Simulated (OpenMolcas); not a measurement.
# GeClF (SMILES [F][Ge][Cl]) at BLYP/ANO-R2 (sfX2C), part 2 of 2

OpenMolcas 26.06. Earlier steps stand in the parts before.

**3. The doublet anion**

mol.input

```
&gateway
  coord
  3
  angstrom
  F        0.110400       1.418700       0.206200
  Ge      -0.762800       0.035600      -0.410300
  Cl       0.641600      -1.519100       0.191000
  basis=ANO-R2
  group=NoSym

&seward

&scf
  uhf
  charge=-1
  spin=2
  ksdft=BLYP
  prorbitals=1 1
```

Command:

```console
$ export MOLCAS_MEM=1860
$ pymolcas mol.input > mol.log
```

What it wrote:

```text
--- Start Module: gateway ---

                                              &GATEWAY

                       available to each process: 1.9 GB of memory, 1 thread

++    Symmetry information:
      ---------------------

                    Character Table for C1

                             E
                    a        1  x, y, xy, Rz, z, xz, Ry, yz, Rx, I
--

++    Basis set information:
      ----------------------

      Basis set label: F.ANO-R...4S4P2D1F.

      Electronic valence basis set:
      ------------------
      Associated Effective Charge   9.000000 au
      Associated Actual Charge      9.000000 au
      Nuclear Model: Finite nucleus - Gaussian distribution
        Gaussian exponent, Xi/bohr**(-2):  5.35469E+08

      Shell  nPrim  nBasis  Cartesian Spherical Contaminant
         s      13       4        X
         p       8       4        X
         d       4       2                 X
         f       3       1                 X

      Basis set label: GE.ANO-R...6S5P4D3F1G.

      Electronic valence basis set:
      ------------------
      Associated Effective Charge  32.000000 au
      Associated Actual Charge     32.000000 au
      Nuclear Model: Finite nucleus - Gaussian distribution
        Gaussian exponent, Xi/bohr**(-2):  2.52356E+08

      Shell  nPrim  nBasis  Cartesian Spherical Contaminant
         s      20       6        X
         p      15       5        X
         d       9       4                 X
         f       6       3                 X
         g       4       1                 X

      Basis set label: CL.ANO-R...5S4P3D1F.

      Electronic valence basis set:
      ------------------
      Associated Effective Charge  17.000000 au
      Associated Actual Charge     17.000000 au
      Nuclear Model: Finite nucleus - Gaussian distribution
        Gaussian exponent, Xi/bohr**(-2):  3.84638E+08

      Shell  nPrim  nBasis  Cartesian Spherical Contaminant
         s      17       5        X
         p      11       4        X
         d       7       3                 X
         f       5       1                 X
--

++    Molecular structure info:
      -------------------------

                    ************************************************
                    **** Cartesian Coordinates / bohr, angstrom ****
                    ************************************************

     Center  Label                x              y              z                     x              y              z
        1      F1               0.208626       2.680954       0.389662              0.110400       1.418700       0.206200
        2      GE2             -1.441483       0.067274      -0.775355             -0.762800       0.035600      -0.410300
        3      CL3              1.212448      -2.870683       0.360938              0.641600      -1.519100       0.191000

                    ***************************************
                    *    InterNuclear Distances / bohr    *
                    ***************************************

               1 F1            2 GE2           3 CL3
    1 F1       0.000000
    2 GE2      3.303248        0.000000
    3 CL3      5.641734        4.118993        0.000000

                    *******************************************
                    *    InterNuclear Distances / angstrom    *
                    *******************************************

               1 F1            2 GE2           3 CL3
    1 F1       0.000000
    2 GE2      1.748003        0.000000
    3 CL3      2.985477        2.179677        0.000000
--

            Nuclear Potential Energy            246.37735188 au

--- Stop Module: gateway /rc=_RC_ALL_IS_WELL_ ---

--- Start Module: seward ---

                                              &SEWARD

                       available to each process: 1.9 GB of memory, 1 thread

               SEWARD will generate:
                  Multipole Moment integrals up to order  2
                  Kinetic Energy integrals
                  Nuclear Attraction integrals (finite nuclei - Gaussian type)
                  One-Electron Hamiltonian integrals
                  Velocity integrals
                  Relativistic X2C integrals
                  Orbital angular momentum around ( -0.4707  -0.3478  -0.2916 )
                  Velocity quadrupole around ( -0.4707  -0.3478  -0.2916 )
                  Atomic mean-field integrals
                  Two-Electron Repulsion integrals

                   Integrals are discarded if absolute value <: 1.00E-14
                   Integral cutoff threshold is set to       <: 1.00E-16

            Nuclear Potential Energy            246.37735188 au

      Basis set specifications :
      Symmetry species         a
      Basis functions          143

--- Stop Module: seward /rc=_RC_ALL_IS_WELL_ ---
--- Module seward spent 29 seconds ---

--- Start Module: scf ---

                                                &SCF

                       available to each process: 1.9 GB of memory, 1 thread

++    Input section:
      --------------

      Header of the integral files:

      Cartesian coordinates in angstrom:
      -----------------------------------------------------
      No.  Label        X            Y            Z
      -----------------------------------------------------
       1   F1         0.11040000   1.41870000   0.20620000
       2   GE2       -0.76280000   0.03560000  -0.41030000
       3   CL3        0.64160000  -1.51910000   0.19100000
      -----------------------------------------------------
      Nuclear repulsion energy =  246.37735188
--

++    Orbital specifications:
      -----------------------

[... 61 lines left out ...]
++ Convergence information
                               UHF BLYP       iterations: Energy and convergence statistics
[... 26 lines left out ...]
       Convergence after  19 Iterations
[... 3 lines left out ...]
 *                                             SCF/KS-DFT Program, Final results                                             *
 *                                                       Final Results                                                       *
[... 118 lines left out ...]
++    Natural Bond Order analysis
      ---------------------------
      Based on LoProp computed density
      -------------------------------------------------------------------------------------
      Atom A       Atom B       Bond Order
      -------------------------------------------------------------------------------------
      NBO located      1.001 non-bonded electrons on atom F1
      NBO located      0.997 non-bonded electrons on atom GE2
      NBO located      0.999 non-bonded electrons on atom GE2
      NBO located      0.999 non-bonded electrons on atom GE2
      NBO located      1.001 non-bonded electrons on atom GE2
      NBO located      1.001 non-bonded electrons on atom GE2
      NBO located      0.999 non-bonded electrons on atom GE2
      NBO located      0.999 non-bonded electrons on atom GE2
      NBO located      1.000 non-bonded electrons on atom GE2
      NBO located      1.000 non-bonded electrons on atom GE2
      NBO located      1.000 non-bonded electrons on atom GE2
      NBO located      1.000 non-bonded electrons on atom GE2
      NBO located      1.000 non-bonded electrons on atom GE2
      NBO located      1.000 non-bonded electrons on atom GE2
      NBO located      1.000 non-bonded electrons on atom GE2
      NBO located      1.008 non-bonded electrons on atom CL3
      NBO located      1.003 non-bonded electrons on atom CL3
      NBO located      0.999 non-bonded electrons on atom CL3
      NBO located      1.000 non-bonded electrons on atom CL3
      NBO located      1.000 non-bonded electrons on atom CL3
      NBO located      1.000 non-bonded electrons on atom CL3
      The remaining    8.969 electrons are to be considered as diffuse
--

++    Molecular orbitals:
      -------------------

      Title: Natural orbitals

      Molecular orbitals for symmetry species 1: a

          Orbital            1         2         3         4         5         6         7         8         9        10
          Energy         -402.2768 -100.8364  -50.1348  -43.7948  -43.7937  -43.7932  -23.9665   -8.9775   -6.7756   -6.7572
          Occ. No.          2.0000    2.0000    2.0000    2.0000    2.0000    2.0000    2.0000    2.0000    2.0000    2.0000

          Orbital           11        12        13        14        15        16        17        18        19        20
          Energy           -6.7441   -5.8705   -4.0477   -3.9964   -3.9991   -0.8715   -0.8319   -0.7442   -0.3148   -0.4708
          Occ. No.          2.0000    2.0000    2.0000    2.0000    2.0000    2.0000    2.0000    2.0000    2.0000    2.0000

          Orbital           21        22        23        24        25        26        27        28        29        30
          Energy           -0.3858   -0.8160   -0.8140   -0.4929   -0.1938   -0.1244   -0.1468   -0.1148   -0.1176    0.1131
          Occ. No.          2.0000    2.0000    2.0000    2.0000    2.0000    2.0000    2.0000    1.9999    1.9993    1.0000

          Orbital           31        32        33        34        35        36        37        38        39        40
          Energy            0.5061    0.7841    0.5770    0.9465    0.8574    0.8724    0.8355    0.8681    1.3044    1.4597
          Occ. No.          0.0007    0.0001    0.0000    0.0000    0.0000    0.0000    0.0000    0.0000    0.0000    0.0000

          Orbital           41        42        43        44        45        46        47        48        49        50
          Energy            1.4036    2.1498    2.2088    2.9329    1.4178    2.4731    4.0772    3.7525    4.8292    4.5736
          Occ. No.          0.0000    0.0000    0.0000    0.0000    0.0000    0.0000    0.0000    0.0000    0.0000    0.0000

          Orbital           51        52        53        54        55        56        57        58        59        60
          Energy            3.1419    3.5063    2.9744    7.5758   15.2887   15.9051   13.2466   10.0471    3.5825    5.7249
          Occ. No.          0.0000    0.0000    0.0000    0.0000    0.0000    0.0000    0.0000    0.0000    0.0000    0.0000

          Orbital           61        62        63        64        65        66        67        68        69        70
          Energy            2.1477    0.7521    0.6661    0.8293    3.3479    7.3473    1.0698    2.3710    3.8713    0.9952
          Occ. No.          0.0000    0.0000    0.0000    0.0000    0.0000    0.0000    0.0000    0.0000    0.0000    0.0000

          Orbital           71        72        73        74        75        76        77        78        79        80
          Energy            1.7372    1.7421    1.8524    0.9744    8.0522    2.4509    5.0980    2.4033    2.5565    1.1690
          Occ. No.          0.0000    0.0000    0.0000    0.0000    0.0000    0.0000    0.0000    0.0000    0.0000    0.0000

          Orbital           81        82        83        84        85        86        87        88        89        90
          Energy            1.2100    2.1052    8.1770    9.1287    1.7861    9.8087    5.3406    6.8180    5.1012    5.6489
          Occ. No.          0.0000    0.0000    0.0000    0.0000    0.0000    0.0000    0.0000    0.0000    0.0000    0.0000

          Orbital           91        92        93        94        95        96        97        98        99       100
          Energy            5.0206    1.5079   10.8705    5.7595    5.6831    2.4568   10.0364    7.3018    5.5433    9.4641
          Occ. No.          0.0000    0.0000    0.0000    0.0000    0.0000    0.0000    0.0000    0.0000    0.0000    0.0000

          Orbital          101       102       103       104       105       106       107       108       109       110
          Energy            2.4768    1.7702   11.8747    0.7229    9.6237    4.9197    4.0723   12.7934    8.9331    1.9275
          Occ. No.          0.0000    0.0000    0.0000    0.0000    0.0000    0.0000    0.0000    0.0000    0.0000    0.0000

          Orbital          111       112       113       114       115       116       117       118       119       120
          Energy            4.8048    5.7746   15.7755    9.7693    4.7557    5.8972    9.4650    5.8839    9.9031   12.6495
          Occ. No.          0.0000    0.0000    0.0000    0.0000    0.0000    0.0000    0.0000    0.0000    0.0000    0.0000

          Orbital          121       122
          Energy            7.4227   10.4846
          Occ. No.          0.0000    0.0000

--

++    Molecular properties:
      ---------------------

      Charge (e):
                      =   -1.0000
      Dipole Moment (debye):
      Origin of the operator (angstrom)=   -0.2491   -0.1840   -0.1543
                   X= -6.1754E-01               Y= -2.3604E-01               Z= -3.5937E-01           Total=  7.5247E-01
      Center of Charge (angstrom)
                     X=   -0.12050580               Y=   -0.13489653               Z=   -0.07948315
      Quadrupole Moment (debye*angstrom):
      Origin of the operator (angstrom)=   -0.2491   -0.1840   -0.1543
                  XX= -4.2861E+01              XY=  1.5074E+00              XZ= -7.3814E-01              YY= -4.6608E+01
                  YZ=  2.6075E-01              ZZ= -4.1587E+01
      In traceless form (debye*angstrom)
                  XX=  1.2361E+00              XY=  2.2612E+00              XZ= -1.1072E+00              YY= -4.3835E+00
                  YZ=  3.9112E-01              ZZ=  3.1473E+00
--

--- Stop Module: scf /rc=_RC_ALL_IS_WELL_ ---
--- Module scf spent 42 seconds ---

.##################.
.# Happy landing! #.
.##################.

    Timing: Wall=72.35 User=62.54 System=9.77
```

Run time: 73 s. Hardware: 1 thread of Arm Neoverse V1, shared host; peak memory 1.2 GiB.

Atomic charges (e):

```csv
atom,Mulliken,program's own
F1,-0.434,-0.486
Ge2,-0.149,-0.113
Cl3,-0.417,-0.402
```

**4. Outcome**

The summary covers parts 1 to 2.

Level: BLYP/ANO-R2 (sfX2C).

| quantity | value |
| --- | --- |
| singlet GeClF: total energy | -2660.68906 Eh |
| singlet GeClF: dipole moment | 2.28 D |
| singlet GeClF: HOMO energy | -7.21 eV |
| singlet GeClF: LUMO energy | -3.48 eV |
| singlet GeClF: HOMO–LUMO gap | 3.72 eV |
| doublet anion: total energy | -2660.70514 Eh |
| doublet anion: HOMO energy (highest over α and β) | 2.59 eV |
| doublet anion: LUMO energy (lowest over α and β) | 3.56 eV |
| doublet anion: ⟨S²⟩ | 0.752 |
| vertical electron affinity (to the doublet anion) | 0.437 eV |

**Reading.** At fixed nuclei the extra electron is bound by 0.44 eV (10.1 kcal/mol). The basis has no diffuse functions, so the error can be as large as this value. Mulliken charges (singlet GeClF) run from -0.33 on F1 to +0.55 on Ge2; they depend strongly on the basis. Mulliken charges (doublet anion) run from -0.43 on F1 to -0.15 on Ge2; they depend strongly on the basis. The HOMO (doublet anion) lies at positive energy, 2.59 eV, as semi-local functionals often give for anions; only total energies tell whether the electron is bound.
